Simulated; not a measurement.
# HgGe2: a trial structure relaxed, part 2 of 2

Where does HgGe2 go from the start given, tetragonal zirconia type (P4_2/nmc, No. 137)?

DFT PBE, scalar-relativistic, plane waves, PAW.

**4. Relaxing cell and atoms**

File input.yaml:

```yaml
crystal:
  lattice:
    - [-2.281585592, 2.281585592, 3.4246459722]
    - [2.281585592, -2.281585592, 3.4246459722]
    - [2.281585592, 2.281585592, -3.4246459722]
  atoms:
    - { symbol: Ge, position: [0.75, 0.25, 0.5] }
    - { symbol: Ge, position: [0.25, 0.75, 0.5] }
    - { symbol: Hg, position: [0.0, 0.0, 0.0] }
basis:
  ecutwfc: 420
kpoints:
  mp_grid: { grid: [14, 14, 14] }
hamiltonian:
  xc: pbe
scf:
  occupations: { method: gaussian, width: 0.1 }
output:
  forces: true
  stress: true
  eigenvalues: true
relax:
  adjacent_minimum: "off"
  f_tol: 0.01
  max_steps: 80
  cell: { stress_tol: 0.05 }
```

Run with:

```
$ dft run input.yaml --threads 1 --pin off --max-ram 2560MiB --backend cpu --events-out ev --progress --plain --runs-dir out
```

What it wrote:

```text
Warning: RAYON_NUM_THREADS=1 ignored (pool sized by the plan → 1); use --threads N
Engine: dft, x86_64-unknown-linux-gnu
Pseudopotentials: kind: paw
Pseudopotential: Ge, paw, valence charge 14, recommended cutoff 420 eV (normal), Ge.paw
Pseudopotential: Hg, paw, valence charge 20, recommended cutoff 420 eV (normal), Hg.paw
Functional definition: PBE
  parameter kappa = 0.804
  parameter beta = 0.06672455060314922
  exchange = pbe_x(kappa = kappa, mu = beta*pi^2/3)
  correlation = pbe_c(beta = beta)
Crystal: 3 atoms, lattice volume = 71.310 Å³
Basis set: ecut = 420 eV, 1387 PW (Γ), exchange–correlation on 64×64×64 points (8 copies of the dense FFT grid, shifted against one another)
Bands: 29, of which v1, the nominal top of the filled ones, is band 24 counted from 1 (23 counted from 0)
Symmetry: 16 space group operations
Space group: I4/mmm (ITA 139), of the structure as read, at distance tolerance 4.1e-5 Å
k-points: 244 of 2744
Non-local potential: Ge, projectors of the file, l = 0: 2, l = 1: 2, l = 2: 3, l = 3: 1
Non-local potential: Hg, projectors of the file, l = 0: 3, l = 1: 2, l = 2: 2, l = 3: 1
PAW form: soft (Blöchl's): semilocal exchange-correlation on the pseudo side does not see the compensation charge
PAW one-centre angular grid: Ge, 590 points (default); XC on 64 Gauss nodes
PAW one-centre angular grid: Hg, 590 points (default); XC on 64 Gauss nodes
Initial density: superposition of atomic densities (neutral atoms: chi_scale 0, normalization atom), corrected by the library's trained network
Initial wavefunctions: pseudopotential atomic-orbital guess
Functional: x = pbe(κ = 0.804, μ = 0.2195149727645171), c = pbe(β = 0.06672455060314922)
SCF iter   1: F=—  HF=-22402.245197 eV  |F-HF|=—  |Δ(HF+E_count)|=         —  Δρ=1.38e-3  dr2=1.80e-3  ethr=1.77e-3  ⟨swp⟩=5.7  Hψ=26383  notcnv=0
preconditioner: auto → LDOS  [metal: Δε(μ)=0.007 eV  Ē_g=18.751 eV  σ=0.100 eV  W_gap=0.04  n_scr=14 (ndim 8)  ℏωp=27.8 eV  f_vac=0.059  D(μ)=1.39/eV (n_scr^D=10)  β→1.0]
SCF iter   2: F=—  HF=-22402.246789 eV  |F-HF|=—  |Δ(HF+E_count)|=   1.59e-3  Δρ=7.39e-4  dr2=4.52e-4  ethr=3.75e-6  ⟨swp⟩=2.0  Hψ=11475  notcnv=0
SCF iter   3: F=—  HF=-22402.246809 eV  |F-HF|=—  |Δ(HF+E_count)|=   1.96e-5  Δρ=4.79e-4  dr2=1.63e-4  ethr=9.41e-7  ⟨swp⟩=2.1  Hψ=12671  notcnv=0
SCF iter   4: F=—  HF=-22402.246780 eV  |F-HF|=—  |Δ(HF+E_count)|=   2.91e-5  Δρ=6.11e-5  dr2=4.61e-6  ethr=3.39e-7  ⟨swp⟩=2.0  Hψ=12373  notcnv=0
SCF iter   5: F=—  HF=-22402.246795 eV  |F-HF|=—  |Δ(HF+E_count)|=   1.50e-5  Δρ=1.99e-5  dr2=2.08e-7  ethr=9.59e-9  ⟨swp⟩=2.0  Hψ=11787  notcnv=0
SCF iter   6: F=-22402.246795 eV  HF=-22402.246795 eV  |F-HF|=1.81e-9  |Δ(HF+E_count)|=   4.11e-8  Δρ=4.54e-6  dr2=1.22e-8  ethr=2.08e-10  ⟨swp⟩=7.1  Hψ=28752  notcnv=0
SCF 1 converged in 6 iterations: F = -22402.246795 eV  dr2 = 1.22e-8
relax step   1: F+E_penalty+E_count = -22402.24679491 eV  Δ(F+E_penalty+E_count) = +0.000e0 eV  max|allowed force component| = 6.939e-18 eV/Å  Δτ_max = 0.0000 Å  P = +0.304 GPa  Ω = 71.310 Å³  (6 SCF iters, dr2 threshold 1.00e-7 eV, accepted)
Crystal: 3 atoms, lattice volume = 71.847 Å³
Initial density: handed on by an earlier stage of this run
Initial wavefunctions: those handed on with the density
iter 1 solved again at ethr=4.82e-7 eV; its pass at ethr=3.10e-3 eV (dr2=2.31e-4 eV) is discarded
SCF iter   1: F=—  HF=-22402.247734 eV  |F-HF|=—  |Δ(HF+E_count)|=         —  Δρ=4.48e-4  dr2=2.60e-4  ethr=4.82e-7  ⟨swp⟩=2.8  Hψ=36118  notcnv=0
preconditioner: auto → LDOS  [metal: Δε(μ)=0.006 eV  Ē_g=18.726 eV  σ=0.100 eV  W_gap=0.03  n_scr=14 (ndim 8)  ℏωp=27.7 eV  f_vac=0.067  D(μ)=1.44/eV (n_scr^D=10)  β→1.0]
SCF iter   2: F=—  HF=-22402.247704 eV  |F-HF|=—  |Δ(HF+E_count)|=   3.06e-5  Δρ=3.73e-4  dr2=9.22e-5  ethr=4.82e-7  ⟨swp⟩=2.0  Hψ=12694  notcnv=0
SCF iter   3: F=—  HF=-22402.247678 eV  |F-HF|=—  |Δ(HF+E_count)|=   2.52e-5  Δρ=8.24e-5  dr2=5.65e-6  ethr=1.92e-7  ⟨swp⟩=2.0  Hψ=12652  notcnv=0
SCF iter   4: F=-22402.247677 eV  HF=-22402.247677 eV  |F-HF|=2.19e-8  |Δ(HF+E_count)|=   1.17e-6  Δρ=1.20e-5  dr2=1.75e-7  ethr=6.25e-10  ⟨swp⟩=3.9  Hψ=29135  notcnv=0
SCF 2 converged in 4 iterations: F = -22402.247677 eV  dr2 = 1.75e-7
relax step   2: F+E_penalty+E_count = -22402.24767720 eV  Δ(F+E_penalty+E_count) = -8.823e-4 eV  max|allowed force component| = 1.156e-17 eV/Å  Δτ_max = 0.0000 Å  P = -0.114 GPa  Ω = 71.847 Å³  energy of the carried Pulay correction = -1.067e-4 eV  (4 SCF iters, dr2 threshold 3.00e-7 eV, accepted)
Crystal: 3 atoms, lattice volume = 71.891 Å³
iter 1 solved again at ethr=6.60e-8 eV; its pass at ethr=3.10e-3 eV (dr2=3.17e-5 eV) is discarded
SCF iter   1: F=—  HF=-22402.248575 eV  |F-HF|=—  |Δ(HF+E_count)|=         —  Δρ=2.38e-4  dr2=3.34e-5  ethr=6.60e-8  ⟨swp⟩=2.0  Hψ=39091  notcnv=0
preconditioner: auto → LDOS  [metal: Δε(μ)=0.003 eV  Ē_g=18.722 eV  σ=0.100 eV  W_gap=0.02  n_scr=14 (ndim 8)  ℏωp=27.7 eV  f_vac=0.068  D(μ)=1.46/eV (n_scr^D=10)  β→1.0]
SCF iter   2: F=—  HF=-22402.248594 eV  |F-HF|=—  |Δ(HF+E_count)|=   1.90e-5  Δρ=5.53e-5  dr2=1.76e-6  ethr=6.60e-8  ⟨swp⟩=2.0  Hψ=9525  notcnv=0
SCF iter   3: F=—  HF=-22402.248595 eV  |F-HF|=—  |Δ(HF+E_count)|=   8.23e-7  Δρ=2.53e-5  dr2=4.08e-7  ethr=5.73e-10  ⟨swp⟩=6.2  Hψ=28818  notcnv=0
SCF iter   4: F=-22402.248595 eV  HF=-22402.248595 eV  |F-HF|=5.90e-8  |Δ(HF+E_count)|=   4.33e-8  Δρ=1.11e-5  dr2=7.80e-8  ethr=5.73e-10  ⟨swp⟩=4.1  Hψ=22387  notcnv=0
SCF 3 converged in 4 iterations: F = -22402.248595 eV  dr2 = 7.80e-8
relax step   3: F+E_penalty+E_count = -22402.24859456 eV  Δ(F+E_penalty+E_count) = -9.174e-4 eV  max|allowed force component| = 1.156e-17 eV/Å  Δτ_max = 0.0000 Å  P = -0.149 GPa  Ω = 71.891 Å³  energy of the carried Pulay correction = -1.116e-4 eV  (4 SCF iters, dr2 threshold 2.75e-7 eV, accepted)
Crystal: 3 atoms, lattice volume = 71.614 Å³
Basis set: ecut = 420 eV, 1411 PW (Γ), exchange–correlation on 64×64×64 points (8 copies of the dense FFT grid, shifted against one another)
iter 1 solved again at ethr=4.32e-6 eV; its pass at ethr=3.10e-3 eV (dr2=2.07e-3 eV) is discarded
SCF iter   1: F=—  HF=-22402.250217 eV  |F-HF|=—  |Δ(HF+E_count)|=         —  Δρ=1.70e-3  dr2=1.95e-3  ethr=4.32e-6  ⟨swp⟩=2.5  Hψ=40321  notcnv=0
preconditioner: auto → LDOS  [metal: Δε(μ)=0.010 eV  Ē_g=18.737 eV  σ=0.100 eV  W_gap=0.06  n_scr=14 (ndim 8)  ℏωp=27.8 eV  f_vac=0.066  D(μ)=1.20/eV (n_scr^D=8)  β→1.0]
SCF iter   2: F=—  HF=-22402.250463 eV  |F-HF|=—  |Δ(HF+E_count)|=   2.46e-4  Δρ=4.83e-4  dr2=1.51e-4  ethr=4.06e-6  ⟨swp⟩=2.0  Hψ=9521  notcnv=0
SCF iter   3: F=—  HF=-22402.250487 eV  |F-HF|=—  |Δ(HF+E_count)|=   2.31e-5  Δρ=2.54e-4  dr2=4.29e-5  ethr=3.14e-7  ⟨swp⟩=2.0  Hψ=12696  notcnv=0
SCF iter   4: F=—  HF=-22402.250478 eV  |F-HF|=—  |Δ(HF+E_count)|=   8.90e-6  Δρ=5.37e-5  dr2=2.07e-6  ethr=8.94e-8  ⟨swp⟩=2.0  Hψ=12613  notcnv=0
SCF iter   5: F=-22402.250477 eV  HF=-22402.250477 eV  |F-HF|=1.77e-8  |Δ(HF+E_count)|=   2.41e-7  Δρ=1.50e-5  dr2=1.63e-7  ethr=5.97e-10  ⟨swp⟩=5.5  Hψ=30187  notcnv=0
SCF 4 converged in 5 iterations: F = -22402.250477 eV  dr2 = 1.63e-7
relax step   4: F+E_penalty+E_count = -22402.25047735 eV  Δ(F+E_penalty+E_count) = -1.883e-3 eV  max|allowed force component| = 1.850e-17 eV/Å  Δτ_max = 0.0000 Å  P = +0.053 GPa  Ω = 71.614 Å³  energy of the carried Pulay correction = -2.918e-5 eV  (5 SCF iters, dr2 threshold 2.86e-7 eV, accepted)
Crystal: 3 atoms, lattice volume = 71.715 Å³
iter 1 solved again at ethr=3.20e-7 eV; its pass at ethr=3.10e-3 eV (dr2=1.53e-4 eV) is discarded
SCF iter   1: F=—  HF=-22402.250103 eV  |F-HF|=—  |Δ(HF+E_count)|=         —  Δρ=4.71e-4  dr2=1.56e-4  ethr=3.20e-7  ⟨swp⟩=2.8  Hψ=38756  notcnv=0
preconditioner: auto → LDOS  [metal: Δε(μ)=0.016 eV  Ē_g=18.731 eV  σ=0.100 eV  W_gap=0.09  n_scr=14 (ndim 8)  ℏωp=27.7 eV  f_vac=0.067  D(μ)=1.55/eV (n_scr^D=14)  β→1.0]
SCF iter   2: F=—  HF=-22402.250118 eV  |F-HF|=—  |Δ(HF+E_count)|=   1.44e-5  Δρ=1.15e-4  dr2=6.61e-6  ethr=3.20e-7  ⟨swp⟩=2.0  Hψ=9525  notcnv=0
SCF iter   3: F=—  HF=-22402.250129 eV  |F-HF|=—  |Δ(HF+E_count)|=   1.13e-5  Δρ=2.92e-5  dr2=5.47e-7  ethr=1.38e-8  ⟨swp⟩=2.0  Hψ=9526  notcnv=0
SCF iter   4: F=—  HF=-22402.250129 eV  |F-HF|=—  |Δ(HF+E_count)|=   1.86e-7  Δρ=1.75e-5  dr2=1.88e-7  ethr=1.14e-9  ⟨swp⟩=2.0  Hψ=12693  notcnv=0
SCF iter   5: F=-22402.250129 eV  HF=-22402.250129 eV  |F-HF|=3.27e-11  |Δ(HF+E_count)|=   4.91e-8  Δρ=3.43e-6  dr2=7.08e-9  ethr=7.68e-11  ⟨swp⟩=3.0  Hψ=30578  notcnv=0
SCF 5 converged in 5 iterations: F = -22402.250129 eV  dr2 = 7.08e-9
relax step   5: F+E_penalty+E_count = -22402.25012928 eV  Δ(F+E_penalty+E_count) = +3.481e-4 eV  max|allowed force component| = 1.052e-30 eV/Å  Δτ_max = 0.0000 Å  P = -0.027 GPa  Ω = 71.715 Å³  energy of the carried Pulay correction = -5.689e-5 eV  (5 SCF iters, dr2 threshold 3.69e-8 eV, rejected (line search))
Crystal: 3 atoms, lattice volume = 71.679 Å³
iter 1 solved again at ethr=1.49e-7 eV; its pass at ethr=3.10e-3 eV (dr2=7.16e-5 eV) is discarded
SCF iter   1: F=—  HF=-22402.250502 eV  |F-HF|=—  |Δ(HF+E_count)|=         —  Δρ=3.08e-4  dr2=6.37e-5  ethr=1.49e-7  ⟨swp⟩=2.7  Hψ=39259  notcnv=0
preconditioner: auto → LDOS  [metal: Δε(μ)=0.019 eV  Ē_g=18.733 eV  σ=0.100 eV  W_gap=0.10  n_scr=14 (ndim 8)  ℏωp=27.7 eV  f_vac=0.067  D(μ)=1.28/eV (n_scr^D=8)  β→1.0]
SCF iter   2: F=—  HF=-22402.250527 eV  |F-HF|=—  |Δ(HF+E_count)|=   2.47e-5  Δρ=7.12e-5  dr2=2.94e-6  ethr=1.33e-7  ⟨swp⟩=2.0  Hψ=9521  notcnv=0
SCF iter   3: F=—  HF=-22402.250524 eV  |F-HF|=—  |Δ(HF+E_count)|=   2.09e-6  Δρ=1.54e-5  dr2=1.49e-7  ethr=6.11e-9  ⟨swp⟩=2.0  Hψ=9523  notcnv=0
SCF iter   4: F=—  HF=-22402.250524 eV  |F-HF|=—  |Δ(HF+E_count)|=   8.47e-8  Δρ=8.19e-6  dr2=3.43e-8  ethr=3.10e-10  ⟨swp⟩=2.0  Hψ=11961  notcnv=0
SCF iter   5: F=—  HF=-22402.250524 eV  |F-HF|=—  |Δ(HF+E_count)|=   2.09e-8  Δρ=1.11e-6  dr2=8.10e-10  ethr=7.14e-11  ⟨swp⟩=2.0  Hψ=11954  notcnv=0
SCF iter   6: F=—  HF=-22402.250524 eV  |F-HF|=—  |Δ(HF+E_count)|=   1.01e-9  Δρ=4.37e-7  dr2=1.24e-10  ethr=1.69e-12  ⟨swp⟩=2.0  Hψ=12710  notcnv=0
SCF iter   7: F=-22402.250524 eV  HF=-22402.250524 eV  |F-HF|=7.28e-12  |Δ(HF+E_count)|=  1.46e-11  Δρ=9.47e-8  dr2=3.58e-12  ethr=1.00e-12  ⟨swp⟩=6.0  Hψ=31103  notcnv=0
SCF 6 converged in 7 iterations: F = -22402.250524 eV  dr2 = 3.58e-12
relax step   6: F+E_penalty+E_count = -22402.25052448 eV  Δ(F+E_penalty+E_count) = -4.712e-5 eV  max|allowed force component| = 4.626e-18 eV/Å  Δτ_max = 0.0000 Å  P = -0.001 GPa  Ω = 71.679 Å³  energy of the carried Pulay correction = -4.489e-5 eV  (7 SCF iters, accepted)
Initial wavefunctions: pseudopotential atomic-orbital guess (no wavefunctions were taken with the density)
iter 1 solved again at ethr=6.02e-8 eV; its pass at ethr=3.10e-3 eV (dr2=2.89e-5 eV) is discarded
SCF iter   1: F=—  HF=-22402.237981 eV  |F-HF|=—  |Δ(HF+E_count)|=         —  Δρ=1.12e-3  dr2=3.38e-5  ethr=6.02e-8  ⟨swp⟩=3.4  Hψ=43189  notcnv=0
preconditioner: auto → LDOS  [metal: Δε(μ)=0.003 eV  Ē_g=18.737 eV  σ=0.100 eV  W_gap=0.02  n_scr=14 (ndim 8)  ℏωp=27.7 eV  f_vac=0.068  D(μ)=1.29/eV (n_scr^D=8)  β→1.0]
SCF iter   2: F=—  HF=-22402.250586 eV  |F-HF|=—  |Δ(HF+E_count)|=   1.26e-2  Δρ=6.73e-5  dr2=8.67e-6  ethr=6.02e-8  ⟨swp⟩=2.8  Hψ=9827  notcnv=0
SCF iter   3: F=—  HF=-22402.250580 eV  |F-HF|=—  |Δ(HF+E_count)|=   5.92e-6  Δρ=4.43e-5  dr2=1.67e-6  ethr=1.81e-8  ⟨swp⟩=2.0  Hψ=11933  notcnv=0
SCF iter   4: F=—  HF=-22402.250589 eV  |F-HF|=—  |Δ(HF+E_count)|=   9.34e-6  Δρ=2.78e-5  dr2=6.53e-7  ethr=3.49e-9  ⟨swp⟩=2.0  Hψ=11957  notcnv=0
SCF iter   5: F=—  HF=-22402.250589 eV  |F-HF|=—  |Δ(HF+E_count)|=   9.34e-8  Δρ=3.80e-6  dr2=5.04e-9  ethr=1.36e-9  ⟨swp⟩=2.0  Hψ=11964  notcnv=0
SCF iter   6: F=—  HF=-22402.250589 eV  |F-HF|=—  |Δ(HF+E_count)|=   3.84e-8  Δρ=1.78e-6  dr2=2.28e-9  ethr=1.05e-11  ⟨swp⟩=2.0  Hψ=12958  notcnv=0
SCF iter   7: F=—  HF=-22402.250589 eV  |F-HF|=—  |Δ(HF+E_count)|=  4.55e-10  Δρ=2.36e-7  dr2=4.60e-11  ethr=4.76e-12  ⟨swp⟩=2.0  Hψ=12017  notcnv=0
SCF iter   8: F=-22402.250589 eV  HF=-22402.250589 eV  |F-HF|=1.09e-11  |Δ(HF+E_count)|=  6.18e-11  Δρ=4.35e-8  dr2=9.60e-13  ethr=1.00e-12  ⟨swp⟩=5.7  Hψ=28389  notcnv=0
SCF 7 converged in 8 iterations: F = -22402.250589 eV  dr2 = 9.60e-13
relax step   7: F+E_penalty+E_count = -22402.25058929 eV  Δ(F+E_penalty+E_count) = -6.482e-5 eV  max|allowed force component| = 4.626e-18 eV/Å  Δτ_max = 0.0000 Å  P = +0.001 GPa  Ω = 71.679 Å³  stress off target by 3.09e-2 GPa  SCF on the basis re-selected at this cell (its energy is not comparable with the rows above)  (8 SCF iters)
basis re-selected at this cell: Δ(F+E_penalty+E_count) = -6.482e-5 eV, ΔP = +0.002 GPa vs the last step (what re-selecting the basis moved, of the pressure what is left beyond the Pulay correction that the steps carried, after the strain that the cell walked since its last selection, with what the two solves' SCF thresholds leave and, on support functions, any second-order correction that the steps lacked; it is no measure of the basis error at this ecutwfc). This SCF's stress stands 3.09e-2 GPa from its target on what of the cell is left free (relax.cell.stress_tol is 5.00e-2 GPa) and its largest allowed force component is 4.63e-18 eV/Å (relax.f_tol is 1.00e-2 eV/Å): within both
SCF converged after 8 iterations
Free energy (F): -22402.250589 eV
Harris-Foulkes:  -22402.250589 eV  (|F-HF|=1.09e-11)
Internal energy: -22402.244169 eV  (E = F + TS)
E sigma→0 (E₀):  -22402.247379 eV
Entropy (-TS):   -0.006421 eV (-2.140 meV/atom)
Fermi energy:    10.199986 eV
--- Per-component energies (eV) ---
  E_band       = -740.911019
  E_kinetic    = 821.239050
  E_local      = -7709.237760  (includes V_loc(G=0)·N_el)
  E_nonlocal   = 899.099063
  E_hartree    = 3343.526796
  E_xc         = -371.008952
  E_vxc        = -390.482466  (∫ρ·V_xc dr)
  E_paw        = -13973.822043  (= ΣΔE_a)
  E_vpaw       = -1048.584116  (= ΣTr[D̂ρ^β])
  E_aug_tail   = 0.001565  (compensation charges beyond the density's cutoff)
  E_ewald      = -5412.041889
  E_smearing   = -0.006421  (= −TS)
  E_closure    = 0.000000  (closes the sum)
  Σ components = -22402.250589   (vs F -22402.250589, Δ=0.00e0)
--- Forces (eV/Å), atoms counted from 1 ---
  atom   1  Ge     0.00000000     0.00000000     0.00000000
  atom   2  Ge     0.00000000    -0.00000000     0.00000000
  atom   3  Hg    -0.00000000     0.00000000    -0.00000000
  max |Σ_I F_I| component: 6.94e-18 eV/Å
--- Stress (GPa, compression-positive) ---
        0.017058       0.000000       0.000000
        0.000000       0.017058       0.000000
       -0.000000      -0.000000      -0.030902
  P = ⅓ Tr σ = 0.0011 GPa (0.011 kbar)
--- Band table (eV; the first three rows and the last of 244) ---
  k-point 0: bands = ["-105.2907", "-53.7151", "-53.7151", "-53.7123", "-14.5220", "-14.5181", "-14.5071", "-14.5071", "-14.5059", "-14.4863", "-14.4840", "-14.4840", "-14.4649", "-14.4603", "-1.0658", "2.3805", "2.3932", "2.3932", "2.8904", "2.9121", "4.9134", "10.5175", "10.7747", "10.7747", "11.5506", "11.7653", "11.7653", "12.1674", "14.1080"]
  k-point 1: bands = ["-105.2907", "-53.7151", "-53.7151", "-53.7123", "-14.5216", "-14.5168", "-14.5073", "-14.5066", "-14.5054", "-14.4867", "-14.4844", "-14.4839", "-14.4663", "-14.4607", "-0.9995", "2.3166", "2.3941", "2.4080", "2.8848", "2.9131", "4.9604", "10.0889", "10.3302", "10.3606", "10.9256", "12.1179", "12.5584", "12.6971", "13.9453"]
  k-point 2: bands = ["-105.2907", "-53.7151", "-53.7151", "-53.7123", "-14.5210", "-14.5124", "-14.5078", "-14.5051", "-14.5040", "-14.4880", "-14.4857", "-14.4837", "-14.4707", "-14.4612", "-0.8021", "2.1216", "2.4338", "2.4508", "2.8640", "2.9199", "5.0728", "9.0015", "9.3615", "9.5782", "11.3671", "12.6458", "12.7827", "13.1364", "14.3082"]
  k-point 243: bands = ["-105.2907", "-53.7151", "-53.7151", "-53.7124", "-14.5156", "-14.5098", "-14.5040", "-14.4960", "-14.4960", "-14.4933", "-14.4933", "-14.4844", "-14.4799", "-14.4657", "1.1823", "1.4897", "2.5366", "2.7514", "2.7514", "2.9643", "4.2125", "5.3450", "7.1837", "7.1837", "11.1436", "14.8499", "14.8499", "15.5177", "17.6335"]
--- Relaxed structure (6 steps of the walk, 5 accepted, 1 SCFs on fresh bases) ---
  F+E_penalty+E_count = -22402.25058929 eV   max|allowed force component| = 4.626e-18 eV/Å   (the final SCF, on the basis selected at the relaxed cell)
  cell:  # Å, volume = 71.6794 Å³
    - [-2.3502502522886677, 2.3502502522886677, 3.244190825783777]
    - [2.3502502522886677, -2.3502502522886677, 3.244190825783777]
    - [2.3502502522886677, 2.3502502522886677, -3.244190825783777]
  atoms:
    - { symbol: Ge, position: [0.7499999999999999, 0.24999999999999997, 0.49999999999999994] }
    - { symbol: Ge, position: [0.24999999999999997, 0.7499999999999999, 0.49999999999999994] }
    - { symbol: Hg, position: [1.095934014164103e-34, 1.6388585678444662e-35, 5.099886144152837e-35] }
```

It took 2.3 min on 1 thread of Intel Xeon Platinum 8488C (Sapphire Rapids), shared host; peak memory 0.69 GiB.

The steps of the relaxation:

```csv
step,E - E(step 1) (eV/cell),largest force component (eV/Å),pressure (GPa),volume (Å³)
1,0.0000,0.0000,0.30,71.31
2,-0.0009,0.0000,-0.11,71.85
3,-0.0018,0.0000,-0.15,71.89
4,-0.0037,0.0000,0.05,71.61
5,-0.0033,0.0000,-0.03,71.72
6,-0.0037,0.0000,0.00,71.68
7,-0.0038,0.0000,0.00,71.68
```

Step 1 is the start. Step 7 repeats the geometry before it on a plane-wave basis chosen anew for that cell, so its energy need not be comparable with the rows above. Step 5 was tried and not accepted.

Lengths and angles in the start's conventional setting:

|  | before | after | change |
| --- | --- | --- | --- |
| a (Å) | 4.563 | 4.701 | +3.0 % |
| b (Å) | 4.563 | 4.701 | +3.0 % |
| c (Å) | 6.849 | 6.488 | -5.3 % |
| volume (Å³/atom) | 23.77 | 23.89 | +0.5 % |
| shortest distance (Å) | 2.853 | 2.856 | +0.1 % |
| space group (0.01 Å) | I4/mmm | I4/mmm | same |

The run keeps the 16 symmetry operations of the start, so it could not have lowered the symmetry.

**5. Changing settings: mp_grid.grid [21, 21, 21]**

File input.yaml:

```yaml
crystal:
  lattice:
    - [-2.3502502523, 2.3502502523, 3.2441908258]
    - [2.3502502523, -2.3502502523, 3.2441908258]
    - [2.3502502523, 2.3502502523, -3.2441908258]
  atoms:
    - { symbol: Ge, position: [0.75, 0.25, 0.5] }
    - { symbol: Ge, position: [0.25, 0.75, 0.5] }
    - { symbol: Hg, position: [0.0, 0.0, 0.0] }
basis:
  ecutwfc: 420
kpoints:
  mp_grid: { grid: [21, 21, 21] }
hamiltonian:
  xc: pbe
scf:
  occupations: { method: gaussian, width: 0.1 }
output:
  forces: true
  eigenvalues: true
  stress: true
```

Run with:

```
$ dft run input.yaml --threads 1 --pin off --max-ram 2560MiB --backend cpu --events-out ev --progress --plain --runs-dir out
```

What it wrote, shortened:

```text
Warning: RAYON_NUM_THREADS=1 ignored (pool sized by the plan → 1); use --threads N
[...]
[... 4 set-up lines as earlier in the session ...]
[...]
Crystal: 3 atoms, lattice volume = 71.679 Å³
Basis set: ecut = 420 eV, 1411 PW (Γ), exchange–correlation on 64×64×64 points (8 copies of the dense FFT grid, shifted against one another)
Bands: 29, of which v1, the nominal top of the filled ones, is band 24 counted from 1 (23 counted from 0)
[... 1 set-up line as earlier in the session ...]
Space group: I4/mmm (ITA 139), of the structure as read, at distance tolerance 4.2e-5 Å
k-points: 726 of 9261
[...]
SCF iter   1: F=—  HF=-22402.248928 eV  |F-HF|=—  |Δ(HF+E_count)|=         —  Δρ=1.41e-3  dr2=1.88e-3  ethr=1.77e-3  ⟨swp⟩=5.7  Hψ=78404  notcnv=0
[...]
SCF iter   6: F=-22402.250524 eV  HF=-22402.250524 eV  |F-HF|=4.47e-9  |Δ(HF+E_count)|=   6.26e-8  Δρ=6.19e-6  dr2=2.69e-8  ethr=2.08e-10  ⟨swp⟩=7.6  Hψ=88793  notcnv=0
[...]
SCF converged after 6 iterations
Free energy (F): -22402.250524 eV
[...]
E sigma→0 (E₀):  -22402.247090 eV
Entropy (-TS):   -0.006868 eV (-2.289 meV/atom)
Fermi energy:    10.198612 eV
[...]
--- Forces (eV/Å), atoms counted from 1 ---
  atom   1  Ge     0.00000000    -0.00000000     0.00000000
  atom   2  Ge     0.00000000    -0.00000000     0.00000000
  atom   3  Hg    -0.00000000     0.00000000     0.00000000
[...]
--- Stress (GPa, compression-positive) ---
       -0.092400       0.000000       0.000000
        0.000000      -0.092400       0.000000
        0.000000       0.000000       0.184527
  P = ⅓ Tr σ = -0.0001 GPa (-0.001 kbar)
--- Band table (eV; the first three rows and the last of 726) ---
[...]
```

It took 47 s on 1 thread of Intel Xeon Platinum 8488C (Sapphire Rapids), shared host; peak memory 1.2 GiB.

```
    run     ending  energy change  pressure (GPa)  gap (eV)  force (eV/Å)  cycles     time
 step 4  converged              0             0.0      0.00          0.00       -  2.3 min
variant  converged   0.0 meV/atom             0.0      0.00          0.00       6     47 s
```

Changing the k-point mesh hardly moves the energy: 0.0 meV/atom.

**6. Results**

The summary covers parts 1 to 2. Changes of volume or cell count from the first structure of part 1.

Formation energies count from the elements, computed with the same settings in runs not shown here.

```
                          quantity                                                                      value
               cell (conventional)  a = 4.701 Å, b = 4.701 Å, c = 6.488 Å, α = 90.00°, β = 90.00°, γ = 90.00°
                       space group                                                           I4/mmm (No. 139)
                            volume                                                              23.89 Å³/atom
                   gap on the mesh                                                               none (metal)
formation energy from the elements                                                             +0.385 eV/atom
```

The structure ended in another space group than at the start: P4_2/nmc to I4/mmm. The formation energy of +0.39 eV/atom is positive, so the elements lie lower than this structure; another structure of the compound can lie lower. Spin-orbit coupling is left out for Hg.
